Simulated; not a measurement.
This script drives the program's Python interface.

The script, `run_bde.py`:
```python
# -*- coding: utf-8 -*-
import dft


def energy_of(molecule, charge=0, unpaired=0):
    calc = molecule.calculation().basis(gaussian="def2-SVPD").functional("b3lyp")
    if charge:
        calc = calc.charge(charge)
    if unpaired:
        calc = calc.spin("collinear", total=unpaired)
    report = calc.run(threads=1, backend="cpu").report
    if report["published_state_doubts"]:
        print("  doubts:", report["published_state_doubts"])
    return report["free_energy_ev"]

def without(molecule, index):
    rest = dft.Crystal.molecule()
    for i, site in enumerate(molecule.cartesian_sites):
        if i != index:
            rest = rest.atom(site.symbol, site.position_ang)
    return rest

geometry_ang = [
    ("C", (0.4853, 1.8931, 0.4019)),
    ("C", (0.7546, 1.2654, -0.7158)),
    ("Te", (1.6339, -0.6416, -0.6047)),
    ("C", (-0.1741, -1.54, -0.5302)),
    ("C", (-0.8711, -1.7383, 0.6176)),
    ("H", (0.6356, 1.5297, 1.3674)),
    ("H", (-0.0033, 2.9171, 0.3229)),
    ("H", (0.5913, 1.7134, -1.6973)),
    ("H", (-0.7146, -1.8475, -1.4106)),
    ("H", (-1.8519, -2.1928, 0.6838)),
    ("H", (-0.4203, -1.4154, 1.5855)),
]
molecule = dft.Crystal.molecule()
for symbol, xyz in geometry_ang:
    molecule = molecule.atom(symbol, xyz)

whole = energy_of(molecule, 0)
hydrogen = energy_of(dft.Crystal.molecule().atom("H", (0, 0, 0)), 0, 1)
print(f"E(molecule) = {whole:.5f} eV, E(H) = {hydrogen:.5f} eV")
for index in [10, 8]:
    radical = energy_of(without(molecule, index), 0, 1)
    print(f"H{index}: homolysis {(radical + hydrogen - whole):.3f} eV")
```

It is started by `python run_bde.py`. How long does it take on 1 thread of Arm Neoverse V2, with other jobs on the host, and how much memory does it need?

It took about 40 s, with a peak of 0.53 GiB, for 4 runs of the engine.

Output of `python run_bde.py`:
```text
E(molecule) = -11536.21717 eV, E(H) = -13.63995 eV
H10: homolysis 5.040 eV
H8: homolysis 4.594 eV
```

What to keep in mind:
- The settings weren't tested for convergence.
- The geometry is a force-field or estimated start, not a minimum of this method, and the basis set is short of its limit. All parts are taken at fixed geometry, without zero-point energy.
- def2 sets replace the cores of elements past krypton by effective core potentials.
- b3lyp holds the VWN-RPA fit, as in Gaussian; the form of ORCA and Turbomole is b3lyp5.
- The spin-orbit lowering of heavy atoms is left out.
